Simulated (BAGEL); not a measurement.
**A workflow on GeSiH4F2 (SMILES F[SiH](F)[GeH3])**

Wanted: a single-point energy (HF/def2-SVP), then a single-point energy (NEVPT2(2,2)/def2-SVP) of GeSiH4F2. 

The results are computed with BAGEL 1.2.2.

1 further run of the same task is left out (set aside as unsound or not needed).

### 1 The structure to begin with

GeSiH4F2 has 8 atoms, charge 0, and is taken as a singlet. As SMILES, `F[SiH](F)[GeH3]`. The shape is that of a PBE0-D4/def2-TZVP optimisation.

Bond lengths: F1–Si2 1.592 Å, Si2–F3 1.592 Å, Si2–Ge4 2.377 Å, Si2–H5 1.481 Å, Ge4–H6 1.536 Å, Ge4–H7 1.534 Å, Ge4–H8 1.536 Å. Some angles: F1–Si2–F3 107.0°, F1–Si2–Ge4 109.5°, F3–Si2–Ge4 109.5°, F1–Si2–H5 107.4°, F3–Si2–H5 107.4°, Ge4–Si2–H5 115.8°, Si2–Ge4–H6 109.5°, Si2–Ge4–H7 110.3°, Si2–Ge4–H8 109.5°, H6–Ge4–H7 109.3°.

### 2 A single-point energy at HF/def2-SVP (density fitting with svp-jkfit) (run 1)

hf.json reads:

```json
{ "bagel": [

{
  "title": "molecule",
  "basis": "svp",
  "df_basis": "svp-jkfit",
  "angstrom": true,
  "geometry": [
    { "atom": "F", "xyz": [       1.301793,      -1.418598,       1.197410 ] },
    { "atom": "Si", "xyz": [       1.139893,      -0.126598,       0.280910 ] },
    { "atom": "F", "xyz": [       1.983100,      -0.386400,      -1.044700 ] },
    { "atom": "Ge", "xyz": [      -1.151507,       0.164402,      -0.281290 ] },
    { "atom": "H", "xyz": [       1.776493,       1.004202,       0.994910 ] },
    { "atom": "H", "xyz": [      -1.970007,       0.389602,       0.998810 ] },
    { "atom": "H", "xyz": [      -1.682307,      -1.076598,      -1.011190 ] },
    { "atom": "H", "xyz": [      -1.305507,       1.392902,      -1.190390 ] }
  ]
},

{ "title": "hf" },

{ "title": "print", "file": "orbitals.molden", "orbitals": true }

]}
```

Run with:

```
BAGEL_NUM_THREADS=1 BAGEL hf.json > hf.out
```

What it wrote:

```text
* using 1 threads per process

  ===============================================================
  ===============================================================

  *** Geometry ***

  { "atom" : "F", "xyz" : [      2.460032,     -2.680762,      2.262777 ] },
  { "atom" : "Si", "xyz" : [      2.154086,     -0.239236,      0.530843 ] },
  { "atom" : "F", "xyz" : [      3.747516,     -0.730190,     -1.974197 ] },
  { "atom" : "Ge", "xyz" : [     -2.176033,      0.310675,     -0.531561 ] },
  { "atom" : "H", "xyz" : [      3.357085,      1.897667,      1.880107 ] },
  { "atom" : "H", "xyz" : [     -3.722774,      0.736241,      1.887477 ] },
  { "atom" : "H", "xyz" : [     -3.179099,     -2.034475,     -1.910872 ] },
  { "atom" : "H", "xyz" : [     -2.467051,      2.632203,     -2.249511 ] },

  Number of auxiliary basis functions:      620

  Since a DF basis is specified, we compute 2- and 3-index integrals:
    o Being stored without compression. Storage requirement is 0.048 GB

  Number of basis functions:       98
  Number of electrons      :       68

    * METHOD: MOLECULE                             0.44

  *** RHF ***

  === Nuclear Repulsion ===
   355.5048246536

      * DIIS with orbital gradients will be used.

  === RHF iteration (svp) ===
      0      -2564.88464766          0.01646017           0.18
      1      -2565.02487905          0.01057640           0.16
      2      -2565.10155181          0.00094645           0.18
      3      -2565.10268762          0.00013439           0.18
      4      -2565.10270906          0.00004197           0.17
      5      -2565.10271084          0.00001485           0.18
      6      -2565.10271102          0.00000392           0.18
      7      -2565.10271104          0.00000080           0.18
      8      -2565.10271105          0.00000026           0.16
      9      -2565.10271105          0.00000010           0.18
     10      -2565.10271105          0.00000003           0.18
     11      -2565.10271105          0.00000001           0.17
    * SCF iteration converged.

    * Permanent dipole moment:
           (    0.485614,    -0.551984,    -0.106793) a.u.

    * METHOD: HF                                   2.48

    * METHOD: PRINT                                0.02

  ===============================================================
```

Wall time 3.3 s (1 thread of Arm Neoverse V1, shared host); peak memory 0.19 GiB.

### 3 A single-point energy at NEVPT2(2,2)/def2-SVP (density fitting with svp-jkfit) (run 2)

nevpt2.json reads:

```json
{ "bagel" : [

{
  "title" : "molecule",
  "basis" : "svp",
  "df_basis" : "svp-jkfit",
  "angstrom" : true,
  "geometry" : [
    { "atom" : "F", "xyz" : [       1.301793,      -1.418598,       1.197410 ] },
    { "atom" : "Si", "xyz" : [       1.139893,      -0.126598,       0.280910 ] },
    { "atom" : "F", "xyz" : [       1.983100,      -0.386400,      -1.044700 ] },
    { "atom" : "Ge", "xyz" : [      -1.151507,       0.164402,      -0.281290 ] },
    { "atom" : "H", "xyz" : [       1.776493,       1.004202,       0.994910 ] },
    { "atom" : "H", "xyz" : [      -1.970007,       0.389602,       0.998810 ] },
    { "atom" : "H", "xyz" : [      -1.682307,      -1.076598,      -1.011190 ] },
    { "atom" : "H", "xyz" : [      -1.305507,       1.392902,      -1.190390 ] }
  ]
},

{
  "title" : "hf"
},

{
  "title" : "nevpt2",
  "nstate" : 1,
  "nact" : 2,
  "nclosed" : 33,
  "active" : [26, 36],
  "maxiter" : 200,
  "natocc" : true,
  "ncore" : 16
},

{
  "title" : "print",
  "file" : "orbitals.molden",
  "orbitals" : true
}

]}
```

Run with:

```
BAGEL_NUM_THREADS=1 BAGEL nevpt2.json > nevpt2.out
```

What it wrote:

```text
* using 1 threads per process

  ===============================================================
  ===============================================================

  *** Geometry ***

  { "atom" : "F", "xyz" : [      2.460032,     -2.680762,      2.262777 ] },
  { "atom" : "Si", "xyz" : [      2.154086,     -0.239236,      0.530843 ] },
  { "atom" : "F", "xyz" : [      3.747516,     -0.730190,     -1.974197 ] },
  { "atom" : "Ge", "xyz" : [     -2.176033,      0.310675,     -0.531561 ] },
  { "atom" : "H", "xyz" : [      3.357085,      1.897667,      1.880107 ] },
  { "atom" : "H", "xyz" : [     -3.722774,      0.736241,      1.887477 ] },
  { "atom" : "H", "xyz" : [     -3.179099,     -2.034475,     -1.910872 ] },
  { "atom" : "H", "xyz" : [     -2.467051,      2.632203,     -2.249511 ] },

  Number of auxiliary basis functions:      620

  Since a DF basis is specified, we compute 2- and 3-index integrals:
    o Being stored without compression. Storage requirement is 0.048 GB

  Number of basis functions:       98
  Number of electrons      :       68

    * METHOD: MOLECULE                             0.44

  *** RHF ***

  === Nuclear Repulsion ===
   355.5048246536

      * DIIS with orbital gradients will be used.

  === RHF iteration (svp) ===
      0      -2564.88464766          0.01646017           0.18
      1      -2565.02487905          0.01057640           0.18
      2      -2565.10155181          0.00094645           0.17
      3      -2565.10268762          0.00013439           0.16
      4      -2565.10270906          0.00004197           0.18
      5      -2565.10271084          0.00001485           0.17
      6      -2565.10271102          0.00000392           0.16
      7      -2565.10271104          0.00000080           0.18
      8      -2565.10271105          0.00000026           0.18
      9      -2565.10271105          0.00000010           0.17
     10      -2565.10271105          0.00000003           0.16
     11      -2565.10271105          0.00000001           0.18
    * SCF iteration converged.

    * Permanent dipole moment:
           (    0.485614,    -0.551984,    -0.106793) a.u.

    * METHOD: HF                                   2.45

    * freezing 16 orbitals
  ---------------------------
      CASSCF calculation
  ---------------------------

    ==== Active orbitals : =====
         Orbital 26
         Orbital 36
    ============================

    * nstate   :      1
    * nclosed  :     33
    * nact     :      2
    * nvirt    :     63
  === CASSCF iteration (svp) ===

    * Using the second-order algorithm

      0  0     -2565.10275281     1.16e-05      0.04

      1  0     -2565.10365516     1.71e-04      0.63

      2  0     -2565.10607519     1.20e-04      0.87

      3  0     -2565.10648025     2.23e-05      1.20

      4  0     -2565.10650338     1.24e-05      1.39

      5  0     -2565.10650407     5.82e-06      1.40

      6  0     -2565.10650410     2.14e-06      1.27

      7  0     -2565.10650410     7.14e-07      1.23

      8  0     -2565.10650410     2.29e-07      1.31

      9  0     -2565.10650410     7.25e-08      1.25

     10  0     -2565.10650410     2.28e-08      1.06

     11  0     -2565.10650410     7.14e-09      0.98

    * Second-order optimization converged. *

     guess   0:   closed 1.                   open ..

  === FCI iteration ===

      0  0     -2565.10269676     5.28e-02      0.00
      1  0     -2565.10650081     1.13e-03      0.00
      2  0 *   -2565.10650410     6.44e-16      0.00

     * ci vector, state   0, <S^2> = 0.0000
       2.     0.9993511741

  === DF-NEVPT2 calculation ===

    * 3-index integral transformation done
    * assembly done

      NEVPT2 correlation energy:   -0.6955809144      0.32

          (+0)     -0.5575180466
          (+0)'    -0.0397925274
          (+1)     -0.0300460058
          (+1)'    -0.0000000000
          (+2)     -0.0021375428
          (-1)     -0.0611540397
          (-1)'     0.0000000000
          (-2)     -0.0049327521

      NEVPT2 total energy:       -2565.8020850116

    * METHOD: NEVPT2                              13.63

    * METHOD: PRINT                                0.02

  ===============================================================
```

It took 17 s on 1 thread of Arm Neoverse V1, shared host; peak memory 0.2 GiB.

### 4 Summary of results

```
                                 quantity           value
         run 1, HF/def2-SVP: total energy  -2565.10271 Eh
        run 1, HF/def2-SVP: dipole moment          1.89 D
          run 1, HF/def2-SVP: HOMO energy       -11.47 eV
          run 1, HF/def2-SVP: LUMO energy         3.27 eV
        run 1, HF/def2-SVP: HOMO–LUMO gap        14.74 eV
run 2, NEVPT2(2,2)/def2-SVP: total energy  -2565.80209 Eh
```
